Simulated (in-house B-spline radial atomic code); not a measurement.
# Fm⁺ in a hard spherical wall

Aim: energy and levels of Fm⁺ squeezed by an impenetrable sphere of shrinking radius. More than one configuration is followed.

Method: non-relativistic LDA (Slater, VWN5), spherical fractional occupations, point nucleus, basis-set limit. Code: in-house B-spline radial atomic code version 1.

### Step 1. Starting point

| Quantity | Value |
| --- | --- |
| element | fermium (Z = 100) |
| charge | +1 |
| electrons | 99 |
| configuration | [Rn] 5f12 7s1 |
| Hamiltonian | non-relativistic |
| nucleus | point |

Outer shells as boxes (Hund's rule):

[Rn] 5f12 7s1
```
[Rn] core
5f [↑↓][↑↓][↑↓][↑↓][↑↓][↑ ][↑ ]
7s [↑ ]
```

The boxes only draw the filling; these runs are spin-restricted and spherical.

Input settings:

```ini
Z = 100
electrons = 99.0
configuration = [Rn] 5f12 7s1
hamiltonian = nr
method = lda,vwn
spin_polarised = False
```

From the earlier run of the reference: total energy -31276.432588 hartree. Levels, eight at most:

| orbital | occupation | energy (eV) | <r> (bohr) |
| --- | --- | --- | --- |
| 4f | 14 | -619.48 | 0.3005 |
| 5s | 2 | -314.43 | 0.6620 |
| 5p | 6 | -254.04 | 0.6852 |
| 5d | 10 | -146.64 | 0.7473 |
| 6s | 2 | -45.396 | 1.520 |
| 6p | 6 | -29.172 | 1.725 |
| 5f | 12 | -20.135 | 1.024 |
| 7s | 1 | -8.105 | 4.116 |

### Step 2. Wall at 9.48 bohr, configuration [Rn] 5f12 7s1

Settings: those of step 1 with these lines changed.

```diff
@@ -6 +6,2 @@
 spin_polarised = False
+wall_radius = 9.48
```

Results of the run (chosen fields of its result record, rounded):

```text
{
  "status": "converged",
  "iterations": 10,
  "energy [hartree]": {"total": -31276.4313351, "kinetic": 31268.4617208, "nuclear": -74222.971953, "coulomb": 12166.7238098, "xc": -488.644912682},
  "orbitals [hartree, bohr; first row names the columns]": [
    ["name", "occ", "eps", "<r>"],
    ["1s", 2.0, -4387.5283, 0.015119],
    ["2s", 2.0, -774.03676, 0.063072],
    ["2p", 6.0, -751.20574, 0.053121],
    ["3s", 2.0, -200.37672, 0.15603],
    ["3p", 6.0, -188.95757, 0.14762],
    ["3d", 10.0, -167.54991, 0.12744],
    ["4s", 2.0, -52.662249, 0.32818],
    ["4p", 6.0, -47.228481, 0.32613],
    ["4d", 10.0, -37.032518, 0.31928],
    ["5s", 2.0, -11.55254, 0.66201],
    ["5p", 6.0, -9.3332102, 0.68517],
    ["4f", 14.0, -22.763071, 0.30046],
    ["5d", 10.0, -5.3863848, 0.74733],
    ["6s", 2.0, -1.6657774, 1.5205],
    ["6p", 6.0, -1.0696039, 1.7256],
    ["5f", 12.0, -0.73743491, 1.024],
    ["7s", 1.0, -0.29522623, 4.0478]
  ],
  "sum_r [bohr^k]": {"-1": 742.2297, "1": 55.59885, "2": 73.2853},
  "pressure [GPa]": 0.03831036,
  "energy_minus_base [hartree]": 0.00125261641
}
```

It took 0.07 s on 1 thread, shared host.

energy_minus_base is the energy less that of the reference run. pressure is −dE/dV on the wall, from the slope of the orbitals there.

### Step 3. Wall at 3.76 bohr, configuration [Rn] 5f12 7s1

Settings: those of step 2 with these lines changed.

```diff
@@ -6,2 +6,2 @@
 spin_polarised = False
-wall_radius = 9.48
+wall_radius = 3.76
```

From the record:

```text
{
  "status": "converged",
  "iterations": 10,
  "energy [hartree]": {"total": -31275.6652028, "kinetic": 31271.8051402, "nuclear": -74246.4031699, "coulomb": 12187.917101, "xc": -488.98427405},
  "orbitals [hartree, bohr; first row names the columns]": [
    ["name", "occ", "eps", "<r>"],
    ["1s", 2.0, -4387.2986, 0.015119],
    ["2s", 2.0, -773.8123, 0.063072],
    ["2p", 6.0, -750.98051, 0.053121],
    ["3s", 2.0, -200.15557, 0.15603],
    ["3p", 6.0, -188.73624, 0.14762],
    ["3d", 10.0, -167.3283, 0.12744],
    ["4s", 2.0, -52.442234, 0.32818],
    ["4p", 6.0, -47.008435, 0.32613],
    ["4d", 10.0, -36.812447, 0.31928],
    ["5s", 2.0, -11.336753, 0.6621],
    ["5p", 6.0, -9.1177329, 0.6853],
    ["4f", 14.0, -22.543123, 0.30047],
    ["5d", 10.0, -5.1719909, 0.74772],
    ["6s", 2.0, -1.4794534, 1.5208],
    ["6p", 6.0, -0.88291949, 1.688],
    ["5f", 12.0, -0.53076979, 1.0248],
    ["7s", 1.0, 0.42993623, 2.3635]
  ],
  "sum_r [bohr^k]": {"-1": 742.464, "1": 53.70306, "2": 59.96211},
  "pressure [GPa]": 182.4646,
  "energy_minus_base [hartree]": 0.767384973
}
```

Wall time 0.07 s (1 thread, shared host).

### Step 4. Wall at 1.95 bohr, configuration [Rn] 5f12 7s1

Settings: those of step 3 with these lines changed.

```diff
@@ -6,2 +6,2 @@
 spin_polarised = False
-wall_radius = 3.76
+wall_radius = 1.95
```

From the record:

```text
{
  "status": "converged",
  "iterations": 9,
  "energy [hartree]": {"total": -31252.8869725, "kinetic": 31358.8379679, "nuclear": -74536.6986628, "coulomb": 12418.9093485, "xc": -493.935626162},
  "orbitals [hartree, bohr; first row names the columns]": [
    ["name", "occ", "eps", "<r>"],
    ["1s", 2.0, -4384.4508, 0.015119],
    ["2s", 2.0, -771.06615, 0.063074],
    ["2p", 6.0, -748.22013, 0.053124],
    ["3s", 2.0, -197.48271, 0.15605],
    ["3p", 6.0, -186.05669, 0.14764],
    ["3d", 10.0, -164.63764, 0.12746],
    ["4s", 2.0, -49.889093, 0.32851],
    ["4p", 6.0, -44.453838, 0.32651],
    ["4d", 10.0, -34.254092, 0.31977],
    ["5s", 2.0, -9.0922181, 0.66975],
    ["5p", 6.0, -6.9014746, 0.69542],
    ["4f", 14.0, -19.972683, 0.30124],
    ["5d", 10.0, -3.0274351, 0.76356],
    ["6s", 2.0, 0.91623307, 1.2033],
    ["6p", 6.0, 1.8385185, 1.2186],
    ["5f", 12.0, 1.5618149, 0.93371],
    ["7s", 1.0, 9.0501455, 1.1902]
  ],
  "sum_r [bohr^k]": {"-1": 745.367, "1": 48.23967, "2": 41.15719},
  "pressure [GPa]": 36025.24,
  "energy_minus_base [hartree]": 23.5456152
}
```

Wall time 0.06 s (1 thread, shared host).

### Step 5. Wall at 9.48 bohr, configuration [Rn] 5f12 6d1

Input settings:

```ini
Z = 100
electrons = 99.0
configuration = [Rn] 5f12 6d1
hamiltonian = nr
method = lda,vwn
spin_polarised = False
wall_radius = 9.48
```

From the record:

```text
{
  "status": "converged",
  "iterations": 10,
  "energy [hartree]": {"total": -31276.4145664, "kinetic": 31268.427072, "nuclear": -74231.0790165, "coulomb": 12174.9962476, "xc": -488.758869482},
  "orbitals [hartree, bohr; first row names the columns]": [
    ["name", "occ", "eps", "<r>"],
    ["1s", 2.0, -4387.4456, 0.015119],
    ["2s", 2.0, -773.95265, 0.063072],
    ["2p", 6.0, -751.12164, 0.053121],
    ["3s", 2.0, -200.29338, 0.15603],
    ["3p", 6.0, -188.87422, 0.14762],
    ["3d", 10.0, -167.46635, 0.12744],
    ["4s", 2.0, -52.578842, 0.32818],
    ["4p", 6.0, -47.145071, 0.32613],
    ["4d", 10.0, -36.949076, 0.31928],
    ["5s", 2.0, -11.468453, 0.66198],
    ["5p", 6.0, -9.2489978, 0.68512],
    ["4f", 14.0, -22.679717, 0.30046],
    ["5d", 10.0, -5.3017871, 0.74723],
    ["6s", 2.0, -1.5821704, 1.526],
    ["6p", 6.0, -0.99033621, 1.7398],
    ["5f", 12.0, -0.65256477, 1.0269],
    ["6d", 1.0, -0.23140517, 2.9207]
  ],
  "sum_r [bohr^k]": {"-1": 742.3108, "1": 54.60031, "2": 65.75413},
  "pressure [GPa]": 0.0116004,
  "energy_minus_base [hartree]": 0.018021348
}
```

It took 0.08 s on 1 thread, shared host.

### Step 6. Wall at 3.76 bohr, configuration [Rn] 5f12 6d1

Settings: those of step 5 with these lines changed.

```diff
@@ -6,2 +6,2 @@
 spin_polarised = False
-wall_radius = 9.48
+wall_radius = 3.76
```

From the record:

```text
{
  "status": "converged",
  "iterations": 10,
  "energy [hartree]": {"total": -31276.094439, "kinetic": 31270.2498665, "nuclear": -74248.8295632, "coulomb": 12191.5352146, "xc": -489.049956855},
  "orbitals [hartree, bohr; first row names the columns]": [
    ["name", "occ", "eps", "<r>"],
    ["1s", 2.0, -4387.268, 0.015119],
    ["2s", 2.0, -773.77701, 0.063072],
    ["2p", 6.0, -750.9455, 0.053121],
    ["3s", 2.0, -200.12061, 0.15603],
    ["3p", 6.0, -188.7013, 0.14762],
    ["3d", 10.0, -167.29304, 0.12744],
    ["4s", 2.0, -52.407169, 0.32818],
    ["4p", 6.0, -46.973369, 0.32613],
    ["4d", 10.0, -36.777314, 0.31928],
    ["5s", 2.0, -11.299808, 0.66204],
    ["5p", 6.0, -9.0805704, 0.68522],
    ["4f", 14.0, -22.508051, 0.30047],
    ["5d", 10.0, -5.1341295, 0.74752],
    ["6s", 2.0, -1.438413, 1.5234],
    ["6p", 6.0, -0.84394866, 1.6921],
    ["5f", 12.0, -0.49103702, 1.025],
    ["6d", 1.0, 0.033348056, 2.0528]
  ],
  "sum_r [bohr^k]": {"-1": 742.4883, "1": 53.4223, "2": 58.51605},
  "pressure [GPa]": 95.24869,
  "energy_minus_base [hartree]": 0.338148779
}
```

Wall time 0.07 s (1 thread, shared host).

### Step 7. Wall at 1.95 bohr, configuration [Rn] 5f12 6d1

Settings: those of step 6 with these lines changed.

```diff
@@ -6,2 +6,2 @@
 spin_polarised = False
-wall_radius = 3.76
+wall_radius = 1.95
```

From the record:

```text
{
  "status": "converged",
  "iterations": 9,
  "energy [hartree]": {"total": -31258.3022901, "kinetic": 31346.5621794, "nuclear": -74527.5379112, "coulomb": 12416.5782098, "xc": -493.904768086},
  "orbitals [hartree, bohr; first row names the columns]": [
    ["name", "occ", "eps", "<r>"],
    ["1s", 2.0, -4384.5076, 0.015119],
    ["2s", 2.0, -771.09833, 0.063074],
    ["2p", 6.0, -748.25391, 0.053123],
    ["3s", 2.0, -197.51495, 0.15605],
    ["3p", 6.0, -186.08915, 0.14764],
    ["3d", 10.0, -164.66881, 0.12746],
    ["4s", 2.0, -49.918627, 0.32849],
    ["4p", 6.0, -44.483395, 0.32649],
    ["4d", 10.0, -34.283407, 0.31976],
    ["5s", 2.0, -9.1111292, 0.66953],
    ["5p", 6.0, -6.9195457, 0.69511],
    ["4f", 14.0, -20.002501, 0.30121],
    ["5d", 10.0, -3.0430917, 0.76295],
    ["6s", 2.0, 0.9157406, 1.2029],
    ["6p", 6.0, 1.8383734, 1.2183],
    ["5f", 12.0, 1.5520241, 0.93233],
    ["6d", 1.0, 3.6349499, 1.2253]
  ],
  "sum_r [bohr^k]": {"-1": 745.2754, "1": 48.24587, "2": 41.1306},
  "pressure [GPa]": 30439.41,
  "energy_minus_base [hartree]": 18.1302976
}
```

Run time: 0.11 s. Hardware: 1 thread, shared host.

### Step 8. Wall at 9.48 bohr, configuration [Xe] 4f14 5d10 5f12 6s2 6p5 6d1 7s1

Input settings:

```ini
Z = 100
electrons = 99.0
configuration = [Xe] 4f14 5d10 5f12 6s2 6p5 6d1 7s1
hamiltonian = nr
method = lda,vwn
spin_polarised = False
wall_radius = 9.48
```

From the record:

```text
{
  "status": "converged",
  "iterations": 10,
  "energy [hartree]": {"total": -31275.634004, "kinetic": 31267.6696371, "nuclear": -74211.792041, "coulomb": 12156.9735324, "xc": -488.485132475},
  "orbitals [hartree, bohr; first row names the columns]": [
    ["name", "occ", "eps", "<r>"],
    ["1s", 2.0, -4387.6389, 0.015119],
    ["2s", 2.0, -774.13997, 0.063072],
    ["2p", 6.0, -751.31003, 0.053121],
    ["3s", 2.0, -200.47734, 0.15603],
    ["3p", 6.0, -189.05835, 0.14762],
    ["3d", 10.0, -167.65063, 0.12744],
    ["4s", 2.0, -52.763471, 0.32818],
    ["4p", 6.0, -47.329725, 0.32613],
    ["4d", 10.0, -37.133677, 0.31928],
    ["5s", 2.0, -11.653879, 0.66204],
    ["5p", 6.0, -9.4346655, 0.68519],
    ["4f", 14.0, -22.863906, 0.30047],
    ["5d", 10.0, -5.4878841, 0.74726],
    ["5f", 12.0, -0.83428996, 1.0159],
    ["6s", 2.0, -1.7481491, 1.5097],
    ["6p", 5.0, -1.1433198, 1.7043],
    ["6d", 1.0, -0.33107348, 2.6313],
    ["7s", 1.0, -0.3144083, 3.9352]
  ],
  "sum_r [bohr^k]": {"-1": 742.1179, "1": 56.16541, "2": 76.20387},
  "pressure [GPa]": 0.03173961,
  "energy_minus_base [hartree]": 0.798583769
}
```

Wall time 0.1 s (1 thread, shared host).

### Step 9. Wall at 3.76 bohr, configuration [Xe] 4f14 5d10 5f12 6s2 6p5 6d1 7s1

Settings: those of step 8 with these lines changed.

```diff
@@ -6,2 +6,2 @@
 spin_polarised = False
-wall_radius = 9.48
+wall_radius = 3.76
```

From the record:

```text
{
  "status": "converged",
  "iterations": 10,
  "energy [hartree]": {"total": -31274.7779784, "kinetic": 31271.3613803, "nuclear": -74239.7021877, "coulomb": 12182.4547116, "xc": -488.891882597},
  "orbitals [hartree, bohr; first row names the columns]": [
    ["name", "occ", "eps", "<r>"],
    ["1s", 2.0, -4387.364, 0.015119],
    ["2s", 2.0, -773.86999, 0.063072],
    ["2p", 6.0, -751.03917, 0.053121],
    ["3s", 2.0, -200.2118, 0.15603],
    ["3p", 6.0, -188.79259, 0.14762],
    ["3d", 10.0, -167.38437, 0.12744],
    ["4s", 2.0, -52.499306, 0.32818],
    ["4p", 6.0, -47.065523, 0.32613],
    ["4d", 10.0, -36.869416, 0.31928],
    ["5s", 2.0, -11.394332, 0.66212],
    ["5p", 6.0, -9.1754028, 0.68532],
    ["4f", 14.0, -22.599838, 0.30048],
    ["5d", 10.0, -5.2296347, 0.74764],
    ["5f", 12.0, -0.58448467, 1.0196],
    ["6s", 2.0, -1.5214467, 1.5142],
    ["6p", 5.0, -0.91975006, 1.6789],
    ["6d", 1.0, -0.02738775, 2.0378],
    ["7s", 1.0, 0.40884719, 2.3634]
  ],
  "sum_r [bohr^k]": {"-1": 742.397, "1": 53.9323, "2": 60.92142},
  "pressure [GPa]": 201.8347,
  "energy_minus_base [hartree]": 1.65460934
}
```

Wall time 0.07 s (1 thread, shared host).

### Step 10. Wall at 1.95 bohr, configuration [Xe] 4f14 5d10 5f12 6s2 6p5 6d1 7s1

Settings: those of step 9 with these lines changed.

```diff
@@ -6,2 +6,2 @@
 spin_polarised = False
-wall_radius = 3.76
+wall_radius = 1.95
```

From the record:

```text
{
  "status": "converged",
  "iterations": 9,
  "energy [hartree]": {"total": -31251.0899783, "kinetic": 31359.8912967, "nuclear": -74536.4439674, "coulomb": 12419.4026546, "xc": -493.939962176},
  "orbitals [hartree, bohr; first row names the columns]": [
    ["name", "occ", "eps", "<r>"],
    ["1s", 2.0, -4384.4479, 0.015119],
    ["2s", 2.0, -771.04683, 0.063074],
    ["2p", 6.0, -748.20191, 0.053124],
    ["3s", 2.0, -197.46972, 0.15605],
    ["3p", 6.0, -186.04354, 0.14764],
    ["3d", 10.0, -164.62214, 0.12746],
    ["4s", 2.0, -49.88186, 0.32852],
    ["4p", 6.0, -44.446556, 0.32652],
    ["4d", 10.0, -34.246256, 0.31979],
    ["5s", 2.0, -9.0940251, 0.66992],
    ["5p", 6.0, -6.9038627, 0.69562],
    ["4f", 14.0, -19.964587, 0.30127],
    ["5d", 10.0, -3.0310046, 0.76384],
    ["5f", 12.0, 1.5562119, 0.93404],
    ["6s", 2.0, 0.91022026, 1.2032],
    ["6p", 5.0, 1.8328198, 1.2185],
    ["6d", 1.0, 3.6302037, 1.2252],
    ["7s", 1.0, 9.0452634, 1.1902]
  ],
  "sum_r [bohr^k]": {"-1": 745.3644, "1": 48.2546, "2": 41.21377},
  "pressure [GPa]": 36925.12,
  "energy_minus_base [hartree]": 25.3426095
}
```

It took 0.06 s on 1 thread, shared host.

### Step 11. Results

| configuration | radius (bohr) | energy above the free system (eV) | pressure (GPa) | highest level (eV) |
| --- | --- | --- | --- | --- |
| [Rn] 5f12 7s1 | 9.48 | 0.0341 | 0.0383 | -8.034 (7s) |
| [Rn] 5f12 7s1 | 3.76 | 20.882 | 182 | 11.699 (7s) |
| [Rn] 5f12 7s1 | 1.95 | 640.71 | 36025 | 246.27 (7s) |
| [Rn] 5f12 6d1 | 9.48 | 0.490 | 0.0116 | -6.297 (6d) |
| [Rn] 5f12 6d1 | 3.76 | 9.201 | 95.2 | 0.907 (6d) |
| [Rn] 5f12 6d1 | 1.95 | 493.35 | 30439 | 98.912 (6d) |
| [Xe] 4f14 5d10 5f12 6s2 6p5 6d1 7s1 | 9.48 | 21.731 | 0.0317 | -8.555 (7s) |
| [Xe] 4f14 5d10 5f12 6s2 6p5 6d1 7s1 | 3.76 | 45.024 | 202 | 11.125 (7s) |
| [Xe] 4f14 5d10 5f12 6s2 6p5 6d1 7s1 | 1.95 | 689.61 | 36925 | 246.13 (7s) |

**Reading.** For [Rn] 5f12 7s1 the energy above the free reference is 0.0341 eV at 9.48 bohr and 640.71 eV at 1.95 bohr, where the electrons press on it with 36025 GPa. Its highest level passes zero between 9.48 and 3.76 bohr; in smaller spheres the level is positive, pushed up by confinement, and the wall keeps the electron in. The order of [Rn] 5f12 7s1 and [Rn] 5f12 6d1 turns between 9.48 and 3.76 bohr, so at equal radius strong confinement favours [Rn] 5f12 6d1. At 1.95 bohr the lowest of all 3 is [Rn] 5f12 6d1. A hard wall is a crude model of an atom's surroundings.
